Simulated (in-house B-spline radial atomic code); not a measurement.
# Ba⁴⁰⁺: excited configurations

Wanted: excitation energies of Ba⁴⁰⁺ as differences of total energies (ΔSCF).

Program: in-house B-spline radial atomic code version 1. Level of theory: Dirac-Hartree-Fock, average of configuration, Fermi nucleus, basis-set limit. These are calculated values, not measurements, unless marked.

## 1. What is computed

| Quantity | Value |
| --- | --- |
| element | barium (Z = 56) |
| charge | +40 |
| electrons | 16 |
| configuration | [Ne] 3s2 3p4 |
| Hamiltonian | Dirac-Coulomb |
| nucleus | Fermi, rms radius 4.838 fm |

Outer shells as boxes (Hund's rule):

[Ne] 3s2 3p4
```
[Ne] core
3s [↑↓]
3p [↑↓][↑ ][↑ ]
```

The boxes draw the filling by Hund's rule, which heavy ions in jj coupling don't follow; these runs average over all states of the configuration.

Settings of the run:

```ini
Z = 56
electrons = 16.0
configuration = [Ne] 3s2 3p4
hamiltonian = dirac
method = hf
spin_polarised = False
nucleus = fermi
rms_radius = 4.8378
mass_number = 138
atomic_mass = 137.905247059
speed_of_light = 137.035999084
```

This reference run was done before. Its total energy is -6750.699057 hartree, and its levels are (the highest eight at most):

| orbital | occupation | energy (eV) | <r> (bohr) |
| --- | --- | --- | --- |
| 1s1/2 | 2 | -40058.8 | 0.02557 |
| 2s1/2 | 2 | -8355.52 | 0.1077 |
| 2p1/2 | 2 | -8010.65 | 0.09073 |
| 2p3/2 | 4 | -7618.27 | 0.09642 |
| 3s1/2 | 2 | -3216.48 | 0.2647 |
| 3p1/2 | 1.33333 | -3091.23 | 0.2517 |
| 3p3/2 | 2.66667 | -2994.90 | 0.2604 |

## 2. Configuration [Ne] 3s2 3p3 4s1

Settings: those of step 1 with these lines changed.

```diff
@@ -2,3 +2,3 @@
 electrons = 16.0
-configuration = [Ne] 3s2 3p4
+configuration = [Ne] 3s2 3p3 4s1
 hamiltonian = dirac
```

The program writes no log. Results of the run, from its result record (rounded, main fields):

```text
{
  "status": "converged",
  "scf [iteration, energy, orbital gradient]": [
    [1, -6663.36773779, 8.66],
    [2, -6701.27954686, 0.488],
    [3, -6701.40783475, 0.228],
    [4, -6701.43594901, 0.107],
    [5, -6701.44379201, 0.00699],
    [6, -6701.44382526, 1.64e-05],
    [7, -6701.44382526, 4.71e-08]
  ],
  "energy [hartree]": {"total": -6701.44382527, "kinetic": 7233.92302697, "nuclear": -14712.5788396, "coulomb": 888.120917421, "exact_exchange": -110.908930086},
  "breit [hartree]": {"gaunt": 6.320904, "retardation": -0.5930774, "frequency_dependence": -0.07172892},
  "qed [hartree]": {"self_energy": 5.025605, "uehling": -0.7205116, "wichmann_kroll": 0.01815621},
  "recoil [hartree]": 0.0201461,
  "total_with_corrections [hartree]": -6691.44433189,
  "orbitals [hartree, bohr; first row names the columns]": [
    ["name", "occ", "eps", "<r>"],
    ["1s1/2", 2.0, -1474.4722, 0.025564],
    ["2s1/2", 2.0, -308.94324, 0.10755],
    ["2p1/2", 2.0, -296.29282, 0.090645],
    ["2p3/2", 4.0, -281.8448, 0.096332],
    ["3s1/2", 2.0, -119.14103, 0.26369],
    ["3p1/2", 1.0, -114.77851, 0.25054],
    ["3p3/2", 2.0, -111.20853, 0.25913],
    ["4s1/2", 1.0, -61.958432, 0.4986]
  ],
  "sum_r [bohr^k]": {"-1": 262.7302, "1": 2.62763, "2": 0.759525},
  "energy_minus_base [hartree]": 49.2552314,
  "energy_minus_base_with_corrections [hartree]": 49.2076999
}
```

Wall time 0.44 s (1 thread, shared host).

energy_minus_base is the energy less that of the reference run.

Radial density 4πr²n(r) and radial functions P(r) = rR(r):

| r (bohr) | 4πr²n | 3p3/2 | 4s1/2 |
| --- | --- | --- | --- |
| 0.00182 | 6.682 | 0.0083 | 0.1771 |
| 0.00261 | 11.81 | 0.0164 | 0.2344 |
| 0.00374 | 20.07 | 0.0322 | 0.3030 |
| 0.00537 | 32.36 | 0.0624 | 0.3790 |
| 0.00771 | 48.21 | 0.1186 | 0.4494 |
| 0.0111 | 64.41 | 0.2199 | 0.4882 |
| 0.0159 | 73.85 | 0.3873 | 0.4515 |
| 0.0228 | 71.28 | 0.6422 | 0.2852 |
| 0.0327 | 63.08 | 0.9700 | -0.0459 |
| 0.0470 | 68.25 | 1.2649 | -0.4841 |
| 0.0675 | 85.80 | 1.2638 | -0.7740 |
| 0.0968 | 76.06 | 0.6288 | -0.5177 |
| 0.139 | 38.17 | -0.6934 | 0.3955 |
| 0.200 | 27.44 | -1.9662 | 1.1086 |
| 0.286 | 21.90 | -2.0480 | 0.3044 |
| 0.411 | 7.115 | -1.0275 | -1.3920 |
| 0.590 | 2.560 | -0.2137 | -1.5343 |
| 0.847 | 0.2302 | -0.0135 | -0.4789 |
| 1.22 | 0.001283 | -0.0002 | -0.0358 |
| 1.75 | 1.875e-07 | 0.0000 | -0.0004 |

On the record's full grid the radial density has clear maxima near r = 0.019, 0.081 bohr.

X-ray form factor of the spherical density:

| sinθ/λ (1/Å) | f (electrons) |
| --- | --- |
| 0 | 16.000 |
| 0.1 | 15.944 |
| 0.2 | 15.780 |
| 0.3 | 15.516 |
| 0.4 | 15.164 |
| 0.6 | 14.268 |
| 0.8 | 13.228 |
| 1 | 12.165 |
| 1.4 | 10.233 |
| 1.8 | 8.666 |
| 2.5 | 6.691 |
| 4 | 4.312 |
| 6 | 2.302 |

## 3. [Ne] 3s1 3p4 7s1

Settings: those of step 2 with these lines changed.

```diff
@@ -2,3 +2,3 @@
 electrons = 16.0
-configuration = [Ne] 3s2 3p3 4s1
+configuration = [Ne] 3s1 3p4 7s1
 hamiltonian = dirac
```

Results of the run:

```text
{
  "status": "converged",
  "scf [iteration, energy, orbital gradient]": [
    [1, -6613.16590614, 8.84],
    [2, -6651.15524253, 0.916],
    [3, -6651.26916416, 0.411],
    [4, -6651.29428633, 0.184],
    [5, -6651.30135954, 0.0192],
    [6, -6651.30138646, 0.00107],
    [7, -6651.30138649, 0.00026],
    [8, -6651.30138649, 9.59e-06],
    [9, -6651.30138649, 2.26e-06],
    [10, -6651.30138649, 7.07e-07],
    [11, -6651.30138649, 1.74e-08]
  ],
  "energy [hartree]": {"total": -6651.30138649, "kinetic": 7174.02594166, "nuclear": -14581.5066269, "coulomb": 864.775614258, "exact_exchange": -108.596315486},
  "breit [hartree]": {"gaunt": 6.32402, "retardation": -0.600019, "frequency_dependence": -0.07508835},
  "qed [hartree]": {"self_energy": 4.937648, "uehling": -0.7082879, "wichmann_kroll": 0.0178538},
  "recoil [hartree]": 0.01973294,
  "total_with_corrections [hartree]": -6641.38552619,
  "orbitals [hartree, bohr; first row names the columns]": [
    ["name", "occ", "eps", "<r>"],
    ["1s1/2", 2.0, -1476.0171, 0.025566],
    ["2s1/2", 2.0, -310.27194, 0.10768],
    ["2p1/2", 2.0, -297.80823, 0.090629],
    ["2p3/2", 4.0, -283.35377, 0.096315],
    ["3s1/2", 1.0, -120.61986, 0.26433],
    ["3p1/2", 1.3333, -115.88208, 0.25026],
    ["3p3/2", 2.6667, -112.28936, 0.25887],
    ["7s1/2", 1.0, -18.944942, 1.637]
  ],
  "sum_r [bohr^k]": {"-1": 260.3895, "1": 3.758349, "2": 3.469417},
  "energy_minus_base [hartree]": 99.3976701,
  "energy_minus_base_with_corrections [hartree]": 99.2665056
}
```

Run time: 0.69 s. Hardware: 1 thread, shared host.

## 4. [He] 2s2 2p5 3s2 3p4 5g1

Settings: those of step 3 with these lines changed.

```diff
@@ -2,3 +2,3 @@
 electrons = 16.0
-configuration = [Ne] 3s1 3p4 7s1
+configuration = [He] 2s2 2p5 3s2 3p4 5g1
 hamiltonian = dirac
```

Results of the run:

```text
{
  "status": "converged",
  "scf [iteration, energy, orbital gradient]": [
    [1, -6461.58682235, 8.15],
    [2, -6499.88581474, 0.314],
    [3, -6499.95504554, 0.15],
    [4, -6499.97075106, 0.0713],
    [5, -6499.97537383, 0.00342],
    [6, -6499.97538321, 2.56e-05],
    [7, -6499.97538321, 3.04e-07]
  ],
  "energy [hartree]": {"total": -6499.97538321, "kinetic": 7020.48033599, "nuclear": -14239.1515291, "coulomb": 819.2585737, "exact_exchange": -100.562763828},
  "breit [hartree]": {"gaunt": 5.901541, "retardation": -0.544164, "frequency_dependence": -0.06407657},
  "qed [hartree]": {"self_energy": 4.998726, "uehling": -0.7181168, "wichmann_kroll": 0.01809385},
  "recoil [hartree]": 0.01991471,
  "total_with_corrections [hartree]": -6490.36346423,
  "orbitals [hartree, bohr; first row names the columns]": [
    ["name", "occ", "eps", "<r>"],
    ["1s1/2", 2.0, -1482.2566, 0.02555],
    ["2s1/2", 2.0, -312.98769, 0.10706],
    ["2p1/2", 1.6667, -301.64173, 0.089742],
    ["2p3/2", 3.3333, -287.01218, 0.095336],
    ["3s1/2", 2.0, -120.81445, 0.26157],
    ["3p1/2", 1.3333, -116.42892, 0.24843],
    ["3p3/2", 2.6667, -112.76923, 0.25699],
    ["5g7/2", 0.44444, -33.779143, 0.6641],
    ["5g9/2", 0.55556, -33.748334, 0.66515]
  ],
  "sum_r [bohr^k]": {"-1": 254.2761, "1": 2.93696, "2": 1.018314},
  "energy_minus_base [hartree]": 250.723673,
  "energy_minus_base_with_corrections [hartree]": 250.288568
}
```

Wall time 0.7 s (1 thread, shared host).

## 5. [Ne] 3s2 3p3 7f1

Settings: those of step 4 with these lines changed.

```diff
@@ -2,3 +2,3 @@
 electrons = 16.0
-configuration = [He] 2s2 2p5 3s2 3p4 5g1
+configuration = [Ne] 3s2 3p3 7f1
 hamiltonian = dirac
```

Results of the run:

```text
{
  "status": "converged",
  "scf [iteration, energy, orbital gradient]": [
    [1, -6618.43915722, 8.69],
    [2, -6656.75206667, 0.488],
    [3, -6656.86410852, 0.229],
    [4, -6656.88892135, 0.108],
    [5, -6656.89594292, 0.00657],
    [6, -6656.89596846, 2.55e-05],
    [7, -6656.89596846, 2.79e-07]
  ],
  "energy [hartree]": {"total": -6656.89596846, "kinetic": 7185.1681747, "nuclear": -14596.2649393, "coulomb": 864.534282959, "exact_exchange": -110.333486784},
  "breit [hartree]": {"gaunt": 6.287259, "retardation": -0.5885052, "frequency_dependence": -0.07201592},
  "qed [hartree]": {"self_energy": 4.999829, "uehling": -0.7171083, "wichmann_kroll": 0.01807171},
  "recoil [hartree]": 0.02000045,
  "total_with_corrections [hartree]": -6646.94843716,
  "orbitals [hartree, bohr; first row names the columns]": [
    ["name", "occ", "eps", "<r>"],
    ["1s1/2", 2.0, -1476.2834, 0.025564],
    ["2s1/2", 2.0, -310.50074, 0.10753],
    ["2p1/2", 2.0, -297.92092, 0.090611],
    ["2p3/2", 4.0, -283.45967, 0.096294],
    ["3s1/2", 2.0, -120.41474, 0.26344],
    ["3p1/2", 1.0, -116.12404, 0.25018],
    ["3p3/2", 2.0, -112.54217, 0.25872],
    ["7f5/2", 0.42857, -17.421385, 1.6174],
    ["7f7/2", 0.57143, -17.398822, 1.6198]
  ],
  "sum_r [bohr^k]": {"-1": 260.6531, "1": 3.74584, "2": 3.44065},
  "energy_minus_base [hartree]": 93.8030882,
  "energy_minus_base_with_corrections [hartree]": 93.7035947
}
```

It took 0.69 s on 1 thread, shared host.

## 6. Configuration [Ne] 3s1 3p4 6p1

Settings: those of step 5 with these lines changed.

```diff
@@ -2,3 +2,3 @@
 electrons = 16.0
-configuration = [Ne] 3s2 3p3 7f1
+configuration = [Ne] 3s1 3p4 6p1
 hamiltonian = dirac
```

Results of the run:

```text
{
  "status": "converged",
  "scf [iteration, energy, orbital gradient]": [
    [1, -6619.680737, 8.88],
    [2, -6657.56609189, 0.47],
    [3, -6657.68097857, 0.22],
    [4, -6657.70632981, 0.103],
    [5, -6657.71346616, 0.00657],
    [6, -6657.71349366, 2.2e-05],
    [7, -6657.71349366, 6.39e-08]
  ],
  "energy [hartree]": {"total": -6657.71349366, "kinetic": 7180.27437806, "nuclear": -14598.5582026, "coulomb": 869.204616795, "exact_exchange": -108.634285961},
  "breit [hartree]": {"gaunt": 6.330926, "retardation": -0.601649, "frequency_dependence": -0.07536694},
  "qed [hartree]": {"self_energy": 4.933648, "uehling": -0.7076968, "wichmann_kroll": 0.01783927},
  "recoil [hartree]": 0.01973292,
  "total_with_corrections [hartree]": -6647.79605967,
  "orbitals [hartree, bohr; first row names the columns]": [
    ["name", "occ", "eps", "<r>"],
    ["1s1/2", 2.0, -1475.684, 0.025567],
    ["2s1/2", 2.0, -309.96876, 0.10769],
    ["2p1/2", 2.0, -297.50528, 0.090634],
    ["2p3/2", 4.0, -283.05289, 0.09632],
    ["3s1/2", 1.0, -120.51742, 0.26328],
    ["3p1/2", 1.3333, -115.6206, 0.2503],
    ["3p3/2", 2.6667, -112.02953, 0.25891],
    ["6p1/2", 0.33333, -25.438533, 1.1858],
    ["6p3/2", 0.66667, -25.068445, 1.2037]
  ],
  "sum_r [bohr^k]": {"-1": 260.694, "1": 3.318242, "2": 2.084156},
  "energy_minus_base [hartree]": 92.985563,
  "energy_minus_base_with_corrections [hartree]": 92.8559722
}
```

Wall time 0.53 s (1 thread, shared host).

## 7. The excitation energies

| net move | configuration | energy above the reference (eV) | with Breit, QED, recoil (eV) | largest <r> (bohr) |
| --- | --- | --- | --- | --- |
| 3p → 4s | [Ne] 3s2 3p3 4s1 | 1340.30 | 1339.01 | 0.499 |
| 3s → 6p | [Ne] 3s1 3p4 6p1 | 2530.27 | 2526.74 | 1.20 |
| 3p → 7f | [Ne] 3s2 3p3 7f1 | 2552.51 | 2549.80 | 1.62 |
| 3s → 7s | [Ne] 3s1 3p4 7s1 | 2704.75 | 2701.18 | 1.64 |
| 2p → 5g | [He] 2s2 2p5 3s2 3p4 5g1 | 6822.54 | 6810.70 | 0.665 |

Quantum defects of the promoted electron, δ = n − ζ/√(−2ε) with ζ = 41 and ε its orbital energy in hartree:

| promotion | δ |
| --- | --- |
| 3p → 4s | 0.317 |
| 3s → 6p | 0.224 |
| 3p → 7f | 0.052 |
| 3s → 7s | 0.339 |
| 2p → 5g | 0.011 |

The lowest of them is 3p → 4s at 1340.30 eV and the highest 2p → 5g at 6822.54 eV. 1 of them lies more than 2 % above the ionisation threshold that Koopmans' theorem gives (2994.90 eV), where such states can decay by emitting an electron. Two partly filled shells share a symmetry and can mix in the average, which may lower the energy, for: 3s → 6p; 3s → 7s; 2p → 5g. These are averages over configurations, without correlation, not spectroscopic levels.
